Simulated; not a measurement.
# H started in the widest void in perovskite CaTiO3, 41 atoms, charge −1, part 2 of 3

unnamed code, PAW.

## Step 3: HSE06 on the final geometry

File in.yaml:

```yaml
crystal:
  lattice:
    - [7.682614, 0.000000, 0.000000]
    - [0.000000, 7.682614, 0.000000]
    - [0.000000, 0.000000, 7.682614]
  atoms:
    - { symbol: Ca, position: [0.006766, 0.989872, 0.975536] }
    - { symbol: Ca, position: [0.004057, 0.982609, 0.486585] }
    - { symbol: Ca, position: [0.998137, 0.468609, 0.981084] }
    - { symbol: Ca, position: [0.981913, 0.493577, 0.500935] }
    - { symbol: Ca, position: [0.490953, 0.020967, 0.041752] }
    - { symbol: Ca, position: [0.505056, 0.003954, 0.508923] }
    - { symbol: Ca, position: [0.487511, 0.525444, 0.013291] }
    - { symbol: Ca, position: [0.492556, 0.506752, 0.521847] }
    - { symbol: Ti, position: [0.247950, 0.267360, 0.267795] }
    - { symbol: Ti, position: [0.251931, 0.243027, 0.754377] }
    - { symbol: Ti, position: [0.241790, 0.754914, 0.246828] }
    - { symbol: Ti, position: [0.252576, 0.752148, 0.751174] }
    - { symbol: Ti, position: [0.749324, 0.253681, 0.252320] }
    - { symbol: Ti, position: [0.744573, 0.243682, 0.753170] }
    - { symbol: Ti, position: [0.748552, 0.747923, 0.252387] }
    - { symbol: Ti, position: [0.749894, 0.747527, 0.759178] }
    - { symbol: O, position: [0.216720, 0.218034, 0.006185] }
    - { symbol: O, position: [0.324223, 0.231811, 0.523691] }
    - { symbol: O, position: [0.293712, 0.794378, 0.990970] }
    - { symbol: O, position: [0.200697, 0.723776, 0.492741] }
    - { symbol: O, position: [0.801034, 0.217849, 0.009693] }
    - { symbol: O, position: [0.714479, 0.293170, 0.509626] }
    - { symbol: O, position: [0.703564, 0.793571, 0.999801] }
    - { symbol: O, position: [0.786577, 0.723230, 0.499622] }
    - { symbol: O, position: [0.006469, 0.237989, 0.312833] }
    - { symbol: O, position: [0.004970, 0.290564, 0.724495] }
    - { symbol: O, position: [0.997547, 0.810208, 0.217708] }
    - { symbol: O, position: [0.995223, 0.711658, 0.795552] }
    - { symbol: O, position: [0.506894, 0.297534, 0.216606] }
    - { symbol: O, position: [0.509751, 0.198178, 0.801017] }
    - { symbol: O, position: [0.501659, 0.711653, 0.281037] }
    - { symbol: O, position: [0.497653, 0.771806, 0.698320] }
    - { symbol: O, position: [0.292670, 0.003678, 0.280236] }
    - { symbol: O, position: [0.197418, 0.991715, 0.725874] }
    - { symbol: O, position: [0.219055, 0.521203, 0.165355] }
    - { symbol: O, position: [0.290616, 0.496750, 0.770624] }
    - { symbol: O, position: [0.712630, 0.010957, 0.288888] }
    - { symbol: O, position: [0.792971, 0.000143, 0.715685] }
    - { symbol: O, position: [0.796486, 0.509157, 0.216867] }
    - { symbol: O, position: [0.711404, 0.500823, 0.791384] }
    - { symbol: H, position: [0.236281, 0.439197, 0.407786] }
  symmetry: { detect: false }
kpoints:
  mp_grid: { grid: [1, 1, 1], shift: [0.25, 0.25, 0.25] }
hamiltonian:
  xc: hse06
total_charge: -1
scf:
  occupations: { method: fermi_dirac, width: 0.01 }
output:
  forces: true
  eigenvalues: true
  populations: true
  charged_corrections: { epsilon: 150 }
  eigenstates: { kpoints: [[0.25, 0.25, 0.25]], e_range: [-6.0, 6.0], localisation: true }
  write_density: true
  write_potential: true
  elf: true
  volumetric_format: npy
```

Command:

```bash
$ dft run in.yaml --threads 2 --pin off --max-ram 20900MiB --runs-dir r --events-out ev --progress --plain --backend cuda --devices 0, --max-vram 18GiB
```

Log:

```text
Pseudopotentials: kind: paw
Functional definition: HSE06
  parameter a = 0.25
  parameter omega = 0.11/bohr
  exchange = pbe_x - a*pbe_x_sr(omega) + a*exact_x_sr(omega)
  correlation = pbe_c
Crystal: 41 atoms, lattice volume = 453.448 Å³
Basis set: ecut = 420 eV, 8829 PW (Γ), exchange–correlation on 108×108×108 points (8 copies of the dense FFT grid, shifted against one another)
Bands: 202, of which v1, the nominal top of the filled ones, is band 161 counted from 1 (160 counted from 0)
Symmetry: 1 space group operations
k-points: 1
Non-local potential: Ca, projectors of the file, l = 0: 3, l = 1: 2, l = 2: 2
Non-local potential: Ti, projectors of the file, l = 0: 3, l = 1: 2, l = 2: 3, l = 3: 1
Non-local potential: O, projectors of the file, l = 0: 2, l = 1: 2, l = 2: 1
Non-local potential: H, projectors of the file, l = 0: 2, l = 1: 1
PAW form: soft (Blöchl's): semilocal exchange-correlation on the pseudo side does not see the compensation charge
PAW frozen core: Ca, regenerated for the run's functional, and the local potential with it (the file was generated under x = pbe(κ = 0.804, μ = 0.2195149727645171), c = pbe(β = 0.06672455060314922))
PAW frozen core: Ti, regenerated for the run's functional, and the local potential with it (the file was generated under x = pbe(κ = 0.804, μ = 0.2195149727645171), c = pbe(β = 0.06672455060314922))
PAW frozen core: O, regenerated for the run's functional, and the local potential with it (the file was generated under x = pbe(κ = 0.804, μ = 0.2195149727645171), c = pbe(β = 0.06672455060314922))
PAW one-centre angular grid: Ca, 110 points (default); XC on 64 Gauss nodes
PAW one-centre angular grid: Ti, 590 points (default); XC on 64 Gauss nodes
PAW one-centre angular grid: O, 110 points (default); XC on 96 Gauss nodes
PAW one-centre angular grid: H, 110 points (default); XC on 64 Gauss nodes
Initial density: superposition of atomic densities (neutral atoms scaled as one to the charged cell's electrons: chi_scale 0, normalization atom), corrected by the library's trained network
Initial wavefunctions: pseudopotential atomic-orbital guess
Functional: x = pbe(κ = 0.804, μ = 0.2195149727645171), c = pbe(β = 0.06672455060314922), warm-up for x = pbe(κ = 0.804, μ = 0.2195149727645171) + 0.25 (exact − pbe) at short range (hse, ω = 0.20786987370883472 Å⁻¹), c = pbe(β = 0.06672455060314922); HSE06 as pw.x's `hse` composes it (authors' and Libxc's form: `xc: wpbeh`)
SCF iter   1: F=—  HF=-48219.495476 eV  |F-HF|=—  |Δ(HF+E_count)|=         —  Δρ=9.13e-3  dr2=6.51e-1  ethr=1.77e-3  ⟨swp⟩=20.0  Hψ=1007  notcnv=1
preconditioner: auto → none  [insulator: Δε(μ)=2.142 eV  Ē_g=13.058 eV  σ=0.010 eV  W_gap=1.00  n_scr=122 (ndim 8)  ℏωp=27.1 eV  f_vac=0.001  D(μ)=0.00/eV (n_scr^D=0)]
iter 2 solved again at ethr=1.94e-5 eV; its pass at ethr=2.02e-4 eV (dr2=6.25e-2 eV) is discarded
SCF iter   2: F=—  HF=-48219.339522 eV  |F-HF|=—  |Δ(HF+E_count)|=   1.56e-1  Δρ=3.58e-3  dr2=6.26e-2  ethr=1.94e-5  ⟨swp⟩=5.0  Hψ=981  notcnv=0  defer=5
SCF iter   3: F=—  HF=-48219.330473 eV  |F-HF|=—  |Δ(HF+E_count)|=   9.05e-3  Δρ=1.24e-3  dr2=8.19e-3  ethr=1.94e-5  ⟨swp⟩=10.0  Hψ=513  notcnv=0  defer=4
SCF iter   4: F=—  HF=-48219.329995 eV  |F-HF|=—  |Δ(HF+E_count)|=   4.77e-4  Δρ=4.37e-4  dr2=9.72e-4  ethr=2.54e-6  ⟨swp⟩=9.0  Hψ=608  notcnv=0  defer=5
SCF iter   5: F=-48219.329873 eV  HF=-48219.329905 eV  |F-HF|=3.25e-5  |Δ(HF+E_count)|=   9.00e-5  Δρ=1.31e-4  dr2=6.13e-5  ethr=3.02e-7  ⟨swp⟩=8.0  Hψ=503  notcnv=0  defer=5
SCF 1 stopped early in 5 iterations: F = -48219.329873 eV  dr2 = 6.13e-5
Initial density: handed on by an earlier stage of this run
Initial wavefunctions: those handed on with the density
Functional: x = pbe(κ = 0.804, μ = 0.2195149727645171) + 0.25 (exact − pbe) at short range (hse, ω = 0.20786987370883472 Å⁻¹), c = pbe(β = 0.06672455060314922); HSE06 as pw.x's `hse` composes it (authors' and Libxc's form: `xc: wpbeh`)
Exchange kernel: α = 0.2500, screened, ω = 0.2079 Å⁻¹, Wigner–Seitz truncation, v(0) = 752.4712 eV·Å³, q-mesh 1×1×1, nearest image of the exchange supercell L = 7.68 Å, pair-density grid 40×40×40, without the augmentation charges, whose exchange is taken in its separable form (sized by the pseudopotential files, 54×54×54 at the most)
Frozen-core exchange: fock
SCF iter   1: F=—  HF=-48219.677403 eV  |F-HF|=—  |Δ(HF+E_count)|=         —  Δρ=2.86e-2  dr2=5.52e0  ethr=1.90e-7  ⟨swp⟩=14.0  Hψ=1251  notcnv=0
preconditioner: auto → none  [insulator: Δε(μ)=3.501 eV  Ē_g=15.988 eV  σ=0.010 eV  W_gap=1.00  n_scr=122 (ndim 8)  ℏωp=27.1 eV  f_vac=0.000  D(μ)=0.00/eV (n_scr^D=0)]
SCF iter   2: F=—  HF=-48219.282008 eV  |F-HF|=—  |Δ(HF+E_count)|=   3.95e-1  Δρ=3.19e-2  dr2=5.09e0  ethr=1.90e-7  ⟨swp⟩=11.0  Hψ=1264  notcnv=0
SCF iter   3: F=—  HF=-48218.278787 eV  |F-HF|=—  |Δ(HF+E_count)|=    1.00e0  Δρ=4.50e-3  dr2=1.16e-1  ethr=1.90e-7  ⟨swp⟩=10.0  Hψ=1141  notcnv=0
SCF iter   4: F=—  HF=-48218.511412 eV  |F-HF|=—  |Δ(HF+E_count)|=   2.33e-1  Δρ=3.32e-3  dr2=6.79e-2  ethr=1.90e-7  ⟨swp⟩=6.0  Hψ=933  notcnv=0
SCF iter   5: F=—  HF=-48218.496982 eV  |F-HF|=—  |Δ(HF+E_count)|=   1.44e-2  Δρ=1.47e-3  dr2=1.58e-2  ethr=1.90e-7  ⟨swp⟩=6.0  Hψ=902  notcnv=0
SCF iter   6: F=—  HF=-48218.494427 eV  |F-HF|=—  |Δ(HF+E_count)|=   2.55e-3  Δρ=5.62e-4  dr2=1.27e-3  ethr=1.90e-7  ⟨swp⟩=5.0  Hψ=722  notcnv=0
SCF iter   7: F=—  HF=-48218.498537 eV  |F-HF|=—  |Δ(HF+E_count)|=   4.11e-3  Δρ=5.72e-4  dr2=1.32e-3  ethr=1.90e-7  ⟨swp⟩=6.0  Hψ=729  notcnv=0
SCF iter   8: F=-48218.498159 eV  HF=-48218.498209 eV  |F-HF|=5.06e-5  |Δ(HF+E_count)|=   3.27e-4  Δρ=1.16e-4  dr2=7.89e-5  ethr=1.90e-7  ⟨swp⟩=5.0  Hψ=531  notcnv=0
SCF 2 stopped early in 8 iterations: F = -48218.498159 eV  dr2 = 7.89e-5
  Residual-converged pass: ⟨swp⟩=4.0  Hψ=598  notcnv=0  max |occ|·‖R‖ = 5.1e-6 eV (tolerance 6.7e-6 eV)  dr2=7.84e-5  dr2_onsite=4.97e-6  max |Δocc| = 0.0e0
hybrid outer 1: dexx = +2.754e-1 eV, tail = 4.53e-4 eV
SCF iter   1: F=—  HF=-48218.492664 eV  |F-HF|=—  |Δ(HF+E_count)|=         —  Δρ=9.16e-5  dr2=2.07e-5  ethr=7.04e-7  ⟨swp⟩=9.0  Hψ=522  notcnv=0
preconditioner: auto → none  [insulator: Δε(μ)=2.885 eV  Ē_g=15.374 eV  σ=0.010 eV  W_gap=1.00  n_scr=122 (ndim 8)  ℏωp=27.1 eV  f_vac=0.001  D(μ)=0.00/eV (n_scr^D=0)]
SCF iter   2: F=—  HF=-48218.492662 eV  |F-HF|=—  |Δ(HF+E_count)|=   2.52e-6  Δρ=3.56e-5  dr2=3.63e-6  ethr=4.98e-9  ⟨swp⟩=4.0  Hψ=439  notcnv=0
SCF iter   3: F=—  HF=-48218.492670 eV  |F-HF|=—  |Δ(HF+E_count)|=   8.47e-6  Δρ=2.24e-5  dr2=3.20e-6  ethr=7.76e-10  ⟨swp⟩=7.0  Hψ=648  notcnv=0
SCF iter   4: F=—  HF=-48218.492670 eV  |F-HF|=—  |Δ(HF+E_count)|=   1.80e-7  Δρ=1.79e-5  dr2=2.24e-6  ethr=7.76e-10  ⟨swp⟩=4.0  Hψ=479  notcnv=0
SCF iter   5: F=—  HF=-48218.492670 eV  |F-HF|=—  |Δ(HF+E_count)|=   5.04e-7  Δρ=2.59e-6  dr2=3.68e-8  ethr=6.70e-10  ⟨swp⟩=3.0  Hψ=392  notcnv=0
SCF iter   6: F=—  HF=-48218.492670 eV  |F-HF|=—  |Δ(HF+E_count)|=   1.37e-7  Δρ=2.72e-6  dr2=2.93e-8  ethr=8.60e-12 (applied; sched 7.71e-12)  ⟨swp⟩=7.0  Hψ=736  notcnv=0
SCF iter   7: F=-48218.492670 eV  HF=-48218.492670 eV  |F-HF|=3.44e-9  |Δ(HF+E_count)|=   5.82e-9  Δρ=9.32e-7  dr2=4.74e-9  ethr=7.71e-12  ⟨swp⟩=4.0  Hψ=439  notcnv=0
SCF 3 converged in 7 iterations: F = -48218.492670 eV  dr2 = 4.74e-9
  Residual-converged pass: ⟨swp⟩=2.0  Hψ=363  notcnv=0  max |occ|·‖R‖ = 1.7e-6 eV (tolerance 2.0e-6 eV)  dr2=4.83e-9  dr2_onsite=2.98e-10  max |Δocc| = 0.0e0
[... from here the SCF cycle lines were not kept, up to the last twenty ...]
hybrid outer 2: dexx = +9.488e-6 eV, tail = 6.32e-8 eV, Δε = 7.45e-3 eV (about 1.02e-4 eV left of the loop's levels), ΔF = 7.89e-3 eV/Å (tail 6.60e-4)
NSCF: frozen V_eff on 1 k-points
hybrid SCF converged: 2 outer / 15 inner (+5 warm-up), last move |dexx| = 9.49e-6 eV, tail = 6.32e-8 eV
Stability not checked: this state was not tested for a lower state beside it, because the functional holds exact exchange (a hybrid, or Hartree-Fock), whose exchange loop this test does not read (fock_operator; see scf.lower_state_search)
Free energy (F): -48218.492670 eV
Harris-Foulkes:  -48218.492670 eV  (|F-HF|=3.44e-9)
Internal energy: -48218.492670 eV  (E = F + TS)
E sigma→0 (E₀):  -48218.492670 eV
Fermi energy:    10.869128 eV
--- Per-component energies (eV) ---
  E_band       = -2879.683426
  E_kinetic    = 8694.588052
  E_local      = -18963.042679  (includes V_loc(G=0)·N_el)
  E_nonlocal   = 1627.683077
  E_hartree    = 6903.888000
  E_xc         = -2969.895266
  E_vxc        = -3719.343075  (∫ρ·V_xc dr)
  E_exx        = -1019.790789  (= α·E_x^exact, valence–valence)
  E_paw        = -18729.882184  (= ΣΔE_a)
  E_vpaw       = -2287.820348  (= ΣTr[D̂ρ^β])
  E_aug_tail   = 0.058167  (compensation charges beyond the density's cutoff)
  E_ewald      = -23758.865907
  E_core_change = -3.233144  (= ΣΔE_core)
  E_smearing   = -0.000000  (= −TS)
  E_closure    = 0.000002  (closes the sum)
  E_deformation_potential = -19.864695  (in the stress; not in F)
  Σ components = -48218.492670   (vs F -48218.492670, Δ=7.28e-12)
--- Forces (eV/Å), atoms counted from 1 ---
  atom   1  Ca    -0.01461091     0.03730547     0.03576080
  atom   2  Ca    -0.00472502     0.03631349     0.00605277
  atom   3  Ca     0.03050033     0.02286728     0.05917337
  atom   4  Ca     0.02352831    -0.00023768    -0.00734205
  atom   5  Ca     0.00938807     0.00264988    -0.02813626
  atom   6  Ca    -0.01181114     0.00607569    -0.01169072
  atom   7  Ca    -0.00457880    -0.04056962     0.00696011
  atom   8  Ca    -0.01147010    -0.02794225    -0.04771488
  atom   9  Ti    -0.01522547     0.40243154     0.29996734
  atom  10  Ti     0.04545393     0.02293625    -0.10918881
  atom  11  Ti    -0.03444518    -0.13235779     0.00837324
  atom  12  Ti    -0.00796324     0.04306376     0.04510592
  atom  13  Ti    -0.03487397    -0.04585591    -0.01941960
  atom  14  Ti    -0.07225180    -0.08120931     0.00615333
  atom  15  Ti    -0.01495272    -0.06023358     0.00808410
  atom  16  Ti     0.00495815     0.02675401     0.04102847
  atom  17  O      0.02945748    -0.00880239    -0.18132073
  atom  18  O     -0.11167717    -0.08407199     0.27644805
  atom  19  O     -0.08311059    -0.00082090    -0.11416547
  atom  20  O      0.08967584     0.06859963    -0.01733225
  atom  21  O     -0.11477624     0.04718094     0.04936752
  atom  22  O      0.06832173    -0.07284817     0.06140820
  atom  23  O      0.10592730    -0.09690836    -0.08510625
  atom  24  O     -0.07270065     0.01901740    -0.03446902
  atom  25  O     -0.08175676    -0.00266915    -0.09678241
  atom  26  O      0.03998851    -0.06182264     0.03230126
  atom  27  O      0.02396249    -0.10226449     0.04901049
  atom  28  O     -0.05529790     0.06601364    -0.05241555
  atom  29  O      0.17002475    -0.08876627     0.04527100
  atom  30  O      0.13725262     0.08477575    -0.07929818
  atom  31  O      0.11375215     0.05841647    -0.02860498
  atom  32  O     -0.06636616    -0.02462825     0.10713819
  atom  33  O     -0.09815448    -0.16629104    -0.04052478
  atom  34  O      0.13377597    -0.09225318     0.05234198
  atom  35  O     -0.00124296     0.20789587     0.00789182
  atom  36  O     -0.06390159     0.01034987    -0.03264721
  atom  37  O      0.07536594     0.07845947    -0.06511174
  atom  38  O     -0.10094362     0.05009246     0.07095435
  atom  39  O     -0.09641938     0.11361231     0.06802492
  atom  40  O      0.07226688     0.04380101    -0.06036283
  atom  41  H     -0.00027901    -0.25819237    -0.22529778
  max |Σ_I F_I| component: 1.33e-4 eV/Å
--- Charged-cell corrections in eV (Makov–Payne, q = -1.000 e, ε = 150.000) ---
  F (periodic)     = -48218.492670  (uncorrected; the corrections below are reported, never added to it)
  E_corr1          = +0.017727  (monopole, q²α_M/2εL)
  F Makov-Payne    = -48218.474943  (F + E_corr1; no measured alignment; for a localised charge, not one spread in a band: unchecked)
--- Band table (eV) ---
  k-point 0: bands = ["-52.6083", "-52.5946", "-52.5644", "-52.5312", "-52.4599", "-52.3174", "-52.2467", "-51.7376", "-32.6153", "-32.6098", "-32.5431", "-32.5428", "-32.4742", "-32.3954", "-32.3636", "-32.2515", "-27.2672", "-27.2669", "-27.2549", "-27.2469", "-27.2410", "-27.2249", "-27.2074", "-27.1994", "-27.1894", "-27.1837", "-27.1666", "-27.1585", "-27.1270", "-27.1120", "-27.0958", "-26.9810", "-26.9629", "-26.9297", "-26.9165", "-26.9004", "-26.8887", "-26.5870", "-26.3132", "-26.2333", "-12.6577", "-12.6519", "-12.5996", "-12.5179", "-12.4835", "-12.4645", "-12.4444", "-12.4134", "-12.3811", "-12.3608", "-12.3458", "-12.2993", "-12.2578", "-12.2127", "-12.2027", "-12.1916", "-12.1544", "-12.1442", "-12.0966", "-12.0799", "-12.0438", "-12.0164", "-12.0117", "-11.9808", "-10.5221", "-9.9898", "-9.9722", "-9.9186", "-9.8599", "-9.8035", "-9.7825", "-9.7326", "-9.6946", "-9.6339", "-9.5706", "-9.5295", "-9.5154", "-9.4981", "-9.4193", "-9.3908", "-9.3292", "-9.3054", "-9.2766", "-9.2362", "-9.1908", "-9.1292", "-8.9259", "-8.8357", "3.2759", "3.4632", "3.4765", "3.5731", "3.6351", "3.6667", "3.6953", "3.7545", "3.7838", "3.8004", "3.8964", "3.9416", "3.9969", "4.0141", "4.0938", "4.1301", "4.2600", "4.3909", "4.5503", "4.6034", "4.6351", "4.6539", "4.7025", "4.7627", "4.7886", "4.8398", "4.8881", "4.9028", "4.9877", "5.0428", "5.0961", "5.1254", "5.1550", "5.2193", "5.2698", "5.2909", "5.3893", "5.4670", "5.5363", "5.8537", "5.9584", "5.9748", "6.2053", "6.2479", "6.3775", "6.4480", "6.5301", "6.6409", "6.6732", "6.7209", "6.7668", "6.7952", "6.8411", "6.8631", "6.8953", "6.9159", "6.9662", "6.9990", "7.0619", "7.0930", "7.1366", "7.2122", "7.2554", "7.3128", "7.3496", "7.4275", "7.5076", "7.5639", "7.6498", "7.6762", "7.7286", "7.9140", "9.4265", "12.3118", "12.4180", "12.4623", "12.5614", "12.6181", "12.8493", "13.0970", "13.1682", "13.2036", "13.2695", "13.3222", "13.3996", "13.4573", "13.5001", "13.5392", "13.5924", "13.6734", "13.7410", "13.7770", "13.8392", "13.8769", "14.0067", "14.0493", "14.6431", "14.8441", "14.9470", "15.0103", "15.0808", "15.1870", "15.4643", "15.5810", "15.7022", "16.1410", "16.2504", "16.3754", "16.5850", "16.7677", "16.9064", "16.9597", "16.9656", "17.0438"]
--- Löwdin populations: 41 sites ---
  site symbol       q [e]
     0     Ca      8.2884
     1     Ca      8.2883
     2     Ca      8.2906
     3     Ca      8.2849
     4     Ca      8.2898
     5     Ca      8.2875
     6     Ca      8.2895
     7     Ca      8.2864
     8     Ti     10.7099
     9     Ti     10.6048
    10     Ti     10.5883
    11     Ti     10.5999
    12     Ti     10.5926
    13     Ti     10.6004
    14     Ti     10.5957
    15     Ti     10.5944
    16      O      6.9896
    17      O      6.9016
    18      O      6.9382
    19      O      6.9551
    20      O      6.9546
    21      O      6.9454
    22      O      6.9290
    23      O      6.9576
    24      O      6.9422
    25      O      6.9830
    26      O      6.9520
    27      O      6.9548
    28      O      6.9490
    29      O      6.9187
    30      O      6.9594
    31      O      6.9546
    32      O      6.9930
    33      O      6.9327
    34      O      6.9533
    35      O      6.9705
    36      O      6.9591
    37      O      6.9419
    38      O      6.9191
    39      O      6.9531
    40      H      1.3155
  spilling = 0.008340 (of n_electrons = 322.000000)
```

Wall time 26 s (1 × NVIDIA H100 80GB HBM3 with 2 threads of AMD EPYC 7R13, shared host); peak host memory 1.8 GiB.

At the single k point (¼, ¼, ¼) the filled levels end at 9.427 eV and the empty ones begin at 12.312 eV, a spacing of 2.89 eV.

The states next to the gap (eigenstates.tsv), from the top filled level:

```tsv
level (eV)	spin	filling	atoms sharing it	main element	its share	largest atom
0.00	both	2.00	5.8	O	0.46	H41 (0.31)
2.89	both	0.00	8.6	Ti	0.77	Ti16 (0.19)
2.99	both	0.00	8.7	Ti	0.77	Ti16 (0.20)
3.04	both	0.00	9.1	Ti	0.78	Ti16 (0.21)
3.13	both	0.00	7.0	Ti	0.77	Ti13 (0.27)
3.19	both	0.00	6.9	Ti	0.77	Ti13 (0.28)
3.42	both	0.00	5.8	Ti	0.74	Ti12 (0.35)
```

On these atoms HSE06 leaves forces up to 0.50 eV/Å (on Ti9), as they were relaxed at another level of theory (and may have been on other k points).

Density in a lattice plane of the grid's cell (edges 7.68 and 7.68 Å, at 0.236 of the third edge), which holds Ti and O and H.

Ten even steps from '0' (0.04 e/Å³) to '9' (9.82 e/Å³):
```
000013210000000000121000
000000000000000000000000
000001100000000000100000
100025741002320014751001
521038962012320027973013
420014630000100014641013
100000000000000000100001
000000000000000000000000
000001100000000012210000
000001100000000025520000
000000000000000013310000
000000000011000000000000
100001221000000000100000
321004884000000014651002
320015984000110027983002
000002431002552014751000
000000000002663000110000
000001000001221000000000
000024310000000000111000
000046520000000000232000
```
Columns run along the first of these edges and rows up along the second, over one cell in 24 and 20 even steps from the bottom left corner. Atoms in the plane (fractional): Ti at (0.27, 0.27), Ti at (0.24, 0.75), Ti at (0.75, 0.25), Ti at (0.75, 0.75), O at (0.22, 0.01), O at (0.52, 0.17), H at (0.44, 0.41).

ELF in the same plane.

Ten even steps from '0' (0.01) to '9' (1.00):
```
004787885100000037878740
001355431014441013466310
541013420157875102320014
874056563178786136563168
676163054177786154035277
676146662167875036563277
874001210025541002320268
531135542000000245431025
000377874000002688875100
001477762167413776676200
100156632799922687786100
642001002999931467642025
876104554599510001220157
787226336211222036564168
787236126226787154036168
775115665168668436464047
431011110167557612431013
001477751047887411234200
004787775015774115888730
015874586100110037877751
```
Columns run along the first of these edges and rows up along the second, over one cell in 24 and 20 even steps from the bottom left corner. Atoms in the plane (fractional): Ti at (0.27, 0.27), Ti at (0.24, 0.75), Ti at (0.75, 0.25), Ti at (0.75, 0.75), O at (0.22, 0.01), O at (0.52, 0.17), H at (0.44, 0.41).

Both are smooth fields of the valence electrons: close to the nuclei they are not physical.

Outside the cores ELF peaks at 1.00 at H; 0.85 in the shell around O, 0.5 Å from O; 0.84 on the O–Ti line, 0.7 Å from O.

(Part 2 of 3 ends here.)
